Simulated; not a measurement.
# PrH2Ir: from a guess to a relaxed structure, part 2 of 3

Where does this trial cell of PrH2Ir go when cell and atoms are let free?

DFT PBE, scalar-relativistic, plane waves, PAW; 4f electrons in the core of a trivalent norm-conserving potential. Earlier steps stand in the parts before.

**4. Spin check on a coarse mesh**

input.yaml

```yaml
crystal:
  lattice:
    - [3.794011153, 0.0, 0.0]
    - [-1.8970055765, 3.2857100407, 0.0]
    - [0.0, 0.0, 5.689594108]
  atoms:
    - { symbol: Pr, position: [0.0, 0.0, 0.5] }
    - { symbol: H, position: [0.3333333333, 0.6666666667, 0.5] }
    - { symbol: H, position: [0.6666666667, 0.3333333333, 0.5] }
    - { symbol: Ir, position: [0.0, 0.0, 0.0], spin: 1.0 }
basis:
  ecutwfc: 660
kpoints:
  mp_grid: { grid: [6, 6, 4] }
hamiltonian:
  xc: pbe
  pseudopotentials:
    kind: paw
    paw: { Pr: "pseudopotentials/pbe/nc/lanthanide_3plus/Pr.nc.paw" }
scf:
  occupations: { method: gaussian, width: 0.1 }
  lower_state_search: "off"
output:
  forces: true
  stress: true
  eigenvalues: true
  populations: true
magnetization:
  spin_polarized: true
```

Launch:

```sh
dft run input.yaml --threads 1 --pin off --max-ram 2560MiB --backend cpu --events-out ev --progress --plain --runs-dir out
```

The program printed (excerpt; [...] marks lines left out):

```text
[...]
SCF converged after 15 iterations
Magnetization: 0.9998 μB (15.4999 up, 14.5001 down)
Absolute magnetization: 1.1052 μB (∫|ρ↑−ρ↓|, with the PAW one-centre terms)
Spin contamination: 0.0158 ħ² per cell (⟨S²⟩ above its minimum at these occupations)
[...]
  k-point 0 ↑: bands = ["-82.4539", "-39.5138", "-39.5138", "-39.2733", "-26.2357", "-8.4856", "-7.8029", "-7.8029", "3.0343", "5.0728", "6.2910", "7.1911", "7.1911", "7.4332", "7.4332", "9.6169", "11.2761", "11.2761", "11.4410", "14.6633"]
[...]
--- Löwdin populations: 4 sites ---
  site symbol       q [e]    m [muB]
     0     Pr     10.6634    -0.0682
     1      H      1.1713     0.0204
     2      H      1.1713     0.0204
     3     Ir     16.9080     1.0310
  spilling = 0.002862 (of n_electrons = 30.000000)
```

It took 10 s on 1 thread of Arm Neoverse V1, shared host; peak memory 0.41 GiB.

Site by site:

```
atom  moment in the atom's sphere (μB)  Löwdin electrons
 Pr1                              0.00             10.66
  H2                              0.02              1.17
  H3                              0.02              1.17
 Ir4                              0.91             16.91
```

The same cell is solved with trial moments on Ir. The largest site moment that stays is 0.91 μB and the cell's total 1.00 μB. The workflow keeps spin only above 0.25 μB on a site, so spin is kept from here on.

**5. Final relaxation**

The end of the coarse run is made exact in the group found at a tolerance of 0.06 Å and reduced to its primitive cell.

input.yaml: that of step 4 with these lines changed.

```diff
@@ -9,3 +9,3 @@
     - { symbol: H, position: [0.6666666667, 0.3333333333, 0.5] }
-    - { symbol: Ir, position: [0.0, 0.0, 0.0], spin: 1.0 }
+    - { symbol: Ir, position: [0.0, 0.0, 0.0], spin: 1.01 }
 basis:
@@ -13,3 +13,3 @@
 kpoints:
-  mp_grid: { grid: [6, 6, 4] }
+  mp_grid: { grid: [12, 12, 8] }
 hamiltonian:
@@ -21,3 +21,2 @@
   occupations: { method: gaussian, width: 0.1 }
-  lower_state_search: "off"
 output:
@@ -27,3 +26,12 @@
   populations: true
+  write_density: true
+  write_potential: true
+  elf: true
+  volumetric_format: npy
 magnetization:
   spin_polarized: true
+relax:
+  adjacent_minimum: "off"
+  f_tol: 0.01
+  max_steps: 80
+  cell: { stress_tol: 0.05 }
```

Launch:

```sh
dft run input.yaml --threads 1 --pin off --max-ram 2560MiB --backend cpu --events-out ev --progress --plain --runs-dir out
```

The program printed:

```text
Warning: RAYON_NUM_THREADS=1 ignored (pool sized by the plan → 1); use --threads N
Pr: read from a norm-conserving record beside PAW files; such a site has no one-centre terms, and under a hybrid no exact exchange with its core (scaled_semilocal), whatever hamiltonian.pseudopotentials.frozen_core_exchange says
Engine: dft, aarch64-unknown-linux-gnu
Pseudopotentials: kind: paw
Pseudopotential: Pr, nc, valence charge 11, recommended cutoff 653.07327 eV (normal), <dir>
Pseudopotential: H, paw, valence charge 1, recommended cutoff 420 eV (normal), H.paw
Pseudopotential: Ir, paw, valence charge 17, recommended cutoff 420 eV (normal), Ir.paw
Functional definition: PBE
  parameter kappa = 0.804
  parameter beta = 0.06672455060314922
  exchange = pbe_x(kappa = kappa, mu = beta*pi^2/3)
  correlation = pbe_c(beta = beta)
Crystal: 4 atoms, lattice volume = 70.927 Å³
Basis set: ecut = 660 eV, 2729 PW (Γ), exchange–correlation on 64×64×96 points (8 copies of the dense FFT grid, shifted against one another)
Bands: 20, of which v1, the nominal top of the filled ones, is band 15 counted from 1 (14 counted from 0)
Symmetry: 24 space group operations
Space group: P6/mmm (ITA 191), of the structure as read, at distance tolerance 4.1e-5 Å
Magnetic group: BNS 191.233 (UNI 1463), of the structure as read, at distance tolerance 4.1e-5 Å
k-points: 95 of 1152
Non-local potential: Pr, projectors of the file, l = 0: 2, l = 1: 2, l = 2: 2, l = 3: 1
Non-local potential: H, projectors of the file, l = 0: 2, l = 1: 1
Non-local potential: Ir, projectors of the file, l = 0: 3, l = 1: 2, l = 2: 2, l = 3: 1
PAW form: soft (Blöchl's): semilocal exchange-correlation on the pseudo side does not see the compensation charge
PAW one-centre angular grid: H, 110 points (default); XC on 64 Gauss nodes
PAW one-centre angular grid: Ir, 590 points (default); XC on 64 Gauss nodes
Initial density: superposition of atomic densities (chi_scale 0.1, normalization cell, long waves kept (reshape's long-wave potential 0.01 eV rms))
Starting moments: Σ|m| = 1.01 μB on 1 of 4 sites
Initial wavefunctions: pseudopotential atomic-orbital guess
Functional: x = pbe(κ = 0.804, μ = 0.2195149727645171), c = pbe(β = 0.06672455060314922)
SCF iter   1: F=—  HF=-12971.334687 eV  |F-HF|=—  |Δ(HF+E_count)|=         —  Δρ=5.54e-2 (↑5.24e-2 ↓5.54e-2)  dr2=2.33e1  dr2_m=5.72e-2  M=0.844 μB ∫|m|=1.094 μB  β_m=0.30  ethr=3.10e-3  ⟨swp⟩=5.4  Hψ=15550  notcnv=0
Mixer restart at iter 1: flushing history
preconditioner: auto → Kerker (q_TF=auto, 2.364 Å⁻¹)  [metal: Δε(μ)=0.002 eV  Ē_g=4.765 eV  σ=0.100 eV  W_gap=0.01  n_scr=22 (ndim 8)  ℏωp=16.5 eV  f_vac=0.000  D(μ)=4.10/eV (n_scr^D=34)]
spin=Collinear: Kerker preconditioning applied to the charge; magnetization (m = ρ↑ − ρ↓) channel mixes plain (no charge-response kernel on spin).
SCF iter   2: F=—  HF=-12969.105705 eV  |F-HF|=—  |Δ(HF+E_count)|=    2.23e0  Δρ=3.52e-2 (↑3.22e-2 ↓3.52e-2)  dr2=1.01e1  dr2_m=3.05e-2  M=0.826 μB ∫|m|=1.055 μB  β_m=0.53  ethr=3.10e-3  ⟨swp⟩=2.2  Hψ=7184  notcnv=0  defer=88
SCF iter   3: F=—  HF=-12966.933789 eV  |F-HF|=—  |Δ(HF+E_count)|=    2.17e0  Δρ=1.30e-2 (↑1.30e-2 ↓1.24e-2)  dr2=1.50e0  dr2_m=3.28e-3  M=0.884 μB ∫|m|=1.017 μB  β_m=0.77  ethr=3.10e-3  ⟨swp⟩=2.9  Hψ=8229  notcnv=0  defer=95
SCF iter   4: F=—  HF=-12966.938583 eV  |F-HF|=—  |Δ(HF+E_count)|=   4.79e-3  Δρ=7.87e-3 (↑6.66e-3 ↓7.87e-3)  dr2=1.48e-1  dr2_m=1.36e-3  M=0.933 μB ∫|m|=1.030 μB  β_m=0.88  ethr=3.10e-3  ⟨swp⟩=2.6  Hψ=7763  notcnv=0  defer=85
SCF iter   5: F=—  HF=-12966.931761 eV  |F-HF|=—  |Δ(HF+E_count)|=         —  Δρ=2.91e-3 (↑2.09e-3 ↓2.91e-3)  dr2=4.04e-2  dr2_m=4.79e-4  M=0.879 μB ∫|m|=0.992 μB  β_m=0.88  ethr=4.93e-4  ⟨swp⟩=2.1  Hψ=6318  notcnv=0  defer=100
Mixer restart at iter 5: flushing history
SCF iter   6: F=—  HF=-12966.925381 eV  |F-HF|=—  |Δ(HF+E_count)|=   6.38e-3  Δρ=1.37e-3 (↑1.37e-3 ↓1.26e-3)  dr2=1.36e-2  dr2_m=1.83e-4  M=0.869 μB ∫|m|=0.978 μB  β_m=0.94  ethr=1.35e-4  ⟨swp⟩=2.1  Hψ=4784  notcnv=0  defer=94
SCF iter   7: F=—  HF=-12966.923993 eV  |F-HF|=—  |Δ(HF+E_count)|=   1.39e-3  Δρ=6.96e-4 (↑6.72e-4 ↓6.96e-4)  dr2=3.61e-3  dr2_m=1.24e-5  M=0.868 μB ∫|m|=0.971 μB  β_m=0.96  ethr=4.53e-5  ⟨swp⟩=1.9  Hψ=4496  notcnv=0  defer=90
SCF iter   8: F=—  HF=-12966.923351 eV  |F-HF|=—  |Δ(HF+E_count)|=   6.42e-4  Δρ=1.92e-4 (↑1.57e-4 ↓1.92e-4)  dr2=1.23e-4  dr2_m=2.41e-6  M=0.866 μB ∫|m|=0.965 μB  β_m=0.98  ethr=1.20e-5  ⟨swp⟩=2.1  Hψ=5194  notcnv=0  defer=89
SCF iter   9: F=—  HF=-12966.923445 eV  |F-HF|=—  |Δ(HF+E_count)|=   9.39e-5  Δρ=7.86e-5 (↑4.40e-5 ↓7.86e-5)  dr2=1.70e-5  dr2_m=5.13e-7  M=0.865 μB ∫|m|=0.964 μB  β_m=0.99  ethr=4.11e-7  ⟨swp⟩=2.2  Hψ=5620  notcnv=0  defer=89
SCF iter  10: F=—  HF=-12966.923447 eV  |F-HF|=—  |Δ(HF+E_count)|=   1.89e-6  Δρ=1.63e-5 (↑1.63e-5 ↓1.29e-5)  dr2=4.88e-7  dr2_m=4.32e-8  M=0.864 μB ∫|m|=0.963 μB  β_m=1.00  ethr=5.66e-8  ⟨swp⟩=2.0  Hψ=4936  notcnv=0  defer=90
SCF iter  11: F=—  HF=-12966.923447 eV  |F-HF|=—  |Δ(HF+E_count)|=   5.80e-7  Δρ=5.73e-6 (↑5.73e-6 ↓4.08e-6)  dr2=1.13e-7  dr2_m=2.29e-9  M=0.864 μB ∫|m|=0.963 μB  β_m=1.00  ethr=1.63e-9  ⟨swp⟩=2.2  Hψ=5469  notcnv=0  defer=90
SCF iter  12: F=—  HF=-12966.923447 eV  |F-HF|=—  |Δ(HF+E_count)|=   2.35e-8  Δρ=7.57e-7 (↑5.62e-7 ↓7.57e-7)  dr2=8.09e-10  dr2_m=6.64e-11  M=0.864 μB ∫|m|=0.963 μB  β_m=1.00  ethr=3.77e-10  ⟨swp⟩=2.0  Hψ=4933  notcnv=0  defer=90
iter 13 did not close the SCF: its close was put off until two iterations running show no level that it waits for move by more than its bar (scf_convergence_deferred on its scf_iter line)
SCF iter  13: F=-12966.923447 eV  HF=-12966.923447 eV  |F-HF|=1.58e-10  |Δ(HF+E_count)|=   1.10e-9  Δρ=3.21e-7 (↑2.06e-7 ↓3.21e-7)  dr2=2.66e-10  dr2_m=4.87e-12  M=0.864 μB ∫|m|=0.963 μB  β_m=1.00  ethr=2.70e-12  ⟨swp⟩=8.1  Hψ=22027  notcnv=0
iter 14 did not close the SCF: its close was put off until two iterations running show no level that it waits for move by more than its bar (scf_convergence_deferred on its scf_iter line)
SCF iter  14: F=-12966.923447 eV  HF=-12966.923447 eV  |F-HF|=4.73e-11  |Δ(HF+E_count)|=  2.00e-11  Δρ=9.26e-8 (↑9.26e-8 ↓8.90e-8)  dr2=5.14e-11  dr2_m=7.25e-14  M=0.864 μB ∫|m|=0.963 μB  β_m=1.00  ethr=1.00e-12  ⟨swp⟩=4.1  Hψ=16742  notcnv=0
SCF iter  15: F=-12966.923447 eV  HF=-12966.923447 eV  |F-HF|=5.46e-12  |Δ(HF+E_count)|=  3.64e-12  Δρ=1.63e-8 (↑1.37e-8 ↓1.63e-8)  dr2=5.91e-13  dr2_m=1.82e-14  M=0.864 μB ∫|m|=0.963 μB  ethr=1.00e-12  ⟨swp⟩=4.0  Hψ=14809  notcnv=0
SCF 1 converged in 15 iterations: F = -12966.923447 eV  dr2 = 5.91e-13
relax step   1: F+E_penalty+E_count = -12966.92344713 eV  Δ(F+E_penalty+E_count) = +0.000e0 eV  max|allowed force component| = 2.891e-19 eV/Å  Δτ_max = 0.0000 Å  P = +0.597 GPa  Ω = 70.927 Å³  (15 SCF iters, accepted)
[... 17 lines left out ...]
relax step   2: F+E_penalty+E_count = -12966.92261500 eV  Δ(F+E_penalty+E_count) = +8.321e-4 eV  max|allowed force component| = 1.156e-18 eV/Å  Δτ_max = 0.0000 Å  P = -0.743 GPa  Ω = 73.083 Å³  energy of the carried Pulay correction = -4.701e-5 eV  (8 SCF iters, dr2 threshold 4.00e-7 eV, rejected (line search))
[... 17 lines left out ...]
relax step   3: F+E_penalty+E_count = -12966.92749040 eV  Δ(F+E_penalty+E_count) = -4.043e-3 eV  max|allowed force component| = 1.156e-18 eV/Å  Δτ_max = 0.0000 Å  P = -0.043 GPa  Ω = 71.901 Å³  energy of the carried Pulay correction = -2.149e-5 eV  (12 SCF iters, accepted)
[... 11 lines left out ...]
relax step   4: F+E_penalty+E_count = -12966.92751065 eV  Δ(F+E_penalty+E_count) = -2.026e-5 eV  max|allowed force component| = 5.782e-19 eV/Å  Δτ_max = 0.0000 Å  P = -0.043 GPa  Ω = 71.901 Å³  stress off target by 4.76e-2 GPa  SCF on the basis re-selected at this cell (its energy is not comparable with the rows above)  (6 SCF iters)
basis re-selected at this cell: Δ(F+E_penalty+E_count) = -2.026e-5 eV, ΔP = -0.000 GPa vs the last step (what re-selecting the basis moved, of the pressure what is left beyond the Pulay correction that the steps carried, after the strain that the cell walked since its last selection, with what the two solves' SCF thresholds leave and, on support functions, any second-order correction that the steps lacked; it is no measure of the basis error at this ecutwfc). The dense FFT grid was sized anew with the basis: this SCF ran on 36×36×48 points, the steps before it on 32×32×48, so part of this shift can come from that change (see relax.cell in the input reference). This SCF's stress stands 4.76e-2 GPa from its target on what of the cell is left free (relax.cell.stress_tol is 5.00e-2 GPa) and its largest allowed force component is 5.78e-19 eV/Å (relax.f_tol is 1.00e-2 eV/Å): within both
SCF converged after 6 iterations
Magnetization: 0.9206 μB (15.4603 up, 14.5397 down)
Absolute magnetization: 1.0203 μB (∫|ρ↑−ρ↓|, with the PAW one-centre terms)
Spin contamination: 0.0169 ħ² per cell (⟨S²⟩ above its minimum at these occupations)
Per-site moments (μB) at R_I (Å): [(-0.0020246147248404586, 0.9109801033577929), (0.012645386096868246, 0.9109801033577929), (0.012645386096868263, 0.9109801033577929), (0.8575382648890126, 1.1703264771220592)]
Free energy (F): -12966.927511 eV
Harris-Foulkes:  -12966.927511 eV  (|F-HF|=1.82e-12)
Internal energy: -12966.915288 eV  (E = F + TS)
E sigma→0 (E₀):  -12966.921399 eV
Entropy (-TS):   -0.012222 eV (-3.056 meV/atom)
Fermi energy:    8.068395 eV
--- Per-component energies (eV) ---
  E_band       = -410.088616
  E_kinetic    = 884.960022
  E_local      = -2666.388354  (includes V_loc(G=0)·N_el)
  E_nonlocal   = 142.482584
  E_hartree    = 978.600426
  E_xc         = -516.204295
  E_vxc        = -493.266055  (∫ρ·V_xc dr)
  E_paw        = -9225.701926  (= ΣΔE_a)
  E_vpaw       = -235.077443  (= ΣTr[D̂ρ^β])
  E_aug_tail   = -0.000056  (compensation charges beyond the density's cutoff)
  E_ewald      = -2564.663689
  E_smearing   = -0.012222  (= −TS)
  E_closure    = 0.000000  (closes the sum)
  Σ components = -12966.927511   (vs F -12966.927511, Δ=0.00e0)
--- Forces (eV/Å), atoms counted from 1 ---
  atom   1  Pr    -0.00000000     0.00000000     0.00000000
  atom   2  H      0.00000000     0.00000000     0.00000000
  atom   3  H      0.00000000    -0.00000000     0.00000000
  atom   4  Ir     0.00000000    -0.00000000     0.00000000
  max |Σ_I F_I| component: 2.89e-19 eV/Å
--- Stress (GPa, compression-positive) ---
       -0.047552      -0.000000       0.000000
       -0.000000      -0.047552       0.000000
        0.000000       0.000000      -0.035359
  P = ⅓ Tr σ = -0.0435 GPa (-0.435 kbar)
--- Band table (eV; the first three rows and the last of 190) ---
  k-point 0 ↑: bands = ["-82.5644", "-39.6620", "-39.6620", "-39.3044", "-26.4328", "-8.6476", "-8.0378", "-8.0378", "2.8789", "5.0029", "6.2472", "7.0317", "7.0317", "7.2933", "7.2933", "9.3572", "11.0707", "11.0707", "11.3246", "14.4529"]
  k-point 1 ↑: bands = ["-82.5644", "-39.6620", "-39.6620", "-39.3046", "-26.4314", "-8.6695", "-8.0384", "-8.0384", "2.9097", "5.1039", "6.2852", "7.0356", "7.0356", "7.3367", "7.3367", "9.3588", "11.0578", "11.0578", "11.2511", "14.2076"]
  k-point 2 ↑: bands = ["-82.5644", "-39.6620", "-39.6620", "-39.3049", "-26.4282", "-8.7215", "-8.0400", "-8.0400", "2.9843", "5.2516", "6.5611", "7.0451", "7.0451", "7.4467", "7.4467", "9.3626", "10.9036", "11.0266", "11.0266", "13.6929"]
  k-point 94 ↓: bands = ["-82.1274", "-39.0071", "-39.0071", "-38.9665", "-26.3431", "-8.6978", "-8.6796", "-8.6796", "6.2215", "6.2215", "7.6425", "7.6425", "7.6646", "7.6646", "8.2647", "9.9519", "10.0598", "10.0598", "11.1152", "14.5178"]
--- Relaxed structure (3 steps of the walk, 2 accepted, 1 SCFs on fresh bases) ---
  F+E_penalty+E_count = -12966.92751065 eV   max|allowed force component| = 5.782e-19 eV/Å   (the final SCF, on the basis selected at the relaxed cell)
  cell:  # Å, volume = 71.9010 Å³
    - [3.825124421091017, 0.0, 0.0]
    - [-1.9125622105455085, 3.312654921301065, 0.0]
    - [0.0, 0.0, 5.674310192106954]
  atoms:
    - { symbol: Pr, position: [-4.072383037182373e-34, -1.2211528105285345e-36, 0.5] }
    - { symbol: H, position: [0.3333333333333333, 0.6666666666666667, 0.5] }
    - { symbol: H, position: [0.6666666666666666, 0.3333333333333333, 0.5] }
    - { symbol: Ir, position: [-4.026808993855393e-34, 3.663458431585604e-36, 0.0] }
--- Löwdin populations: 4 sites ---
  site symbol       q [e]    m [muB]
     0     Pr     10.6611    -0.0613
     1      H      1.1694     0.0133
     2      H      1.1694     0.0133
     3     Ir     16.9156     0.9611
  spilling = 0.002816 (of n_electrons = 30.000000)
```

Wall time 2.5 min (1 thread of Arm Neoverse V1, shared host); peak memory 0.7 GiB.

Relaxation path:

```csv
step,E - E(step 1) (eV/cell),largest force component (eV/Å),pressure (GPa),volume (Å³)
1,0.0000,0.0000,0.60,70.93
2,0.0008,0.0000,-0.74,73.08
3,-0.0040,0.0000,-0.04,71.90
4,-0.0041,0.0000,-0.04,71.90
```

Step 1 is the start. Step 4 repeats the geometry before it on a plane-wave basis chosen anew for that cell, so its energy need not be comparable with the rows above. Step 2 was tried and not accepted.

|  | before | after | change |
| --- | --- | --- | --- |
| a (Å) | 3.794 | 3.825 | +0.8 % |
| b (Å) | 3.794 | 3.825 | +0.8 % |
| c (Å) | 5.690 | 5.674 | -0.3 % |
| volume (Å³/atom) | 17.73 | 17.98 | +1.4 % |
| shortest distance (Å) | 2.190 | 2.208 | +0.8 % |
| space group (0.01 Å) | P6/mmm | P6/mmm | same |

Forces and stress were held to the start's 24 operations: a distortion of lower symmetry was not tested.

By site:

| atom | moment in the atom's sphere (μB) | Löwdin electrons |
| --- | --- | --- |
| Pr1 | 0.00 | 10.66 |
| H2 | 0.01 | 1.17 |
| H3 | 0.01 | 1.17 |
| Ir4 | 0.86 | 16.92 |

Density in a lattice plane of the grid's cell (edges 3.83 and 3.83 Å, at 0.500 of the third edge), which holds Pr and H.

Values in e/Å³, 12 rows by 12 columns:
```
0.92 1.81 1.38 0.45 0.23 0.21 0.21 0.22 0.46 1.37 1.89 0.97
1.92 1.38 0.59 0.30 0.37 0.43 0.35 0.30 0.55 1.37 1.97 1.89
0.92 0.45 0.30 0.45 0.87 0.88 0.45 0.30 0.45 0.92 1.37 1.37
0.29 0.23 0.37 0.87 1.59 0.90 0.35 0.22 0.28 0.45 0.55 0.46
0.17 0.21 0.43 0.88 0.90 0.45 0.21 0.17 0.22 0.30 0.30 0.22
0.16 0.21 0.35 0.45 0.35 0.21 0.16 0.21 0.35 0.45 0.35 0.21
0.17 0.22 0.30 0.30 0.22 0.17 0.21 0.45 0.90 0.88 0.43 0.21
0.29 0.46 0.55 0.45 0.28 0.22 0.35 0.90 1.59 0.87 0.37 0.23
0.92 1.37 1.37 0.92 0.45 0.30 0.45 0.88 0.87 0.45 0.30 0.45
1.92 1.89 1.97 1.37 0.55 0.30 0.35 0.43 0.37 0.30 0.59 1.38
0.92 0.97 1.89 1.37 0.46 0.22 0.21 0.21 0.23 0.45 1.38 1.81
0.17 0.92 1.92 0.92 0.29 0.17 0.16 0.17 0.29 0.92 1.92 0.92
```
Columns run along the first of these edges and rows up along the second, over one cell in 12 and 12 even steps from the bottom left corner. Atoms in the plane (fractional): Pr at (1.00, 1.00), H at (0.33, 0.67), H at (0.67, 0.33).

ELF in the same plane.

Ten even steps from ' ' (0.02) to '@' (1.00):
```
  ..++##%%##++::....::::::::....--++%%%%##==..  
--**%%%%##++::..::==++**++--..::--**%%%%##++--::
%%%%%%##++--..--**%%@@%%##==::::==##%%%%%%######
%%%%##==::::==##@@@@@@@@%%++::::==**%%%%%%%%%%%%
##++--::::++%%@@@@@@@@@@%%++::::--++##%%%%%%%%%%
--::..::++%%@@@@@@@@@@@@%%==::..::--++********++
....::++%%@@@@@@@@@@@@@@##--......::::----::::..
....==##@@@@@@@@@@@@@@%%++::....................
..::++##@@@@@@@@@@@@%%++::....::----====----::..
..::==**##%%%%%%##**==::..::==**##%%%%%%##**==::
....::----====----::....::++%%@@@@@@@@@@@@##++::
......................::++%%@@@@@@@@@@@@@@##==..
....::::----::::......--##@@@@@@@@@@@@@@%%++::..
--++********++--::..::==%%@@@@@@@@@@@@%%++::..::
##%%%%%%%%%%##++--::::++%%@@@@@@@@@@%%++::::--++
%%%%%%%%%%%%%%**==::::++%%@@@@@@@@##==::::==##%%
%%######%%%%%%##==::::==##%%@@%%**--..--++##%%%%
--::--++##%%%%**--::..--++**++==::..::++##%%%%**
    ..==##%%%%++--....::::::::....::++##%%##++..
    ::++%%%%##==::..............::==##%%%%++::  
```
Columns run along the first of these edges and rows up along the second, over one cell in 24 and 20 even steps from the bottom left corner. Atoms in the plane (fractional): Pr at (1.00, 1.00), H at (0.33, 0.67), H at (0.67, 0.33).

Both are smooth fields of the valence electrons: close to the nuclei they are not physical.

Spin density (up less down) in a lattice plane of the grid's cell (edges 3.83 and 3.83 Å, at 0.500 of the third edge), which holds Pr and H.

Ten even steps from '0' (0.00 e/Å³) to '9' (0.02 e/Å³):
```
000000000001100000000000
000000001111110000000000
000000011122111000000000
000001122333211000000000
000011235553211000000000
000112469863211000000000
000123599752110000000000
001123576431100000000000
001123443211100111111110
001112221110001112221110
001111111100111234432110
000000000000113467532110
000000000001125799532100
000000000011236896421100
000000000011235553211000
000000000011233322110000
000000000011122111000000
000000000001111110000000
000000000000110000000000
000000000000000000000000
```
Columns run along the first of these edges and rows up along the second, over one cell in 24 and 20 even steps from the bottom left corner. Atoms in the plane (fractional): Pr at (1.00, 1.00), H at (0.33, 0.67), H at (0.67, 0.33).

Maxima of ELF outside the ion cores: 1.00 at H.

(Continued in part 3 of 3.)
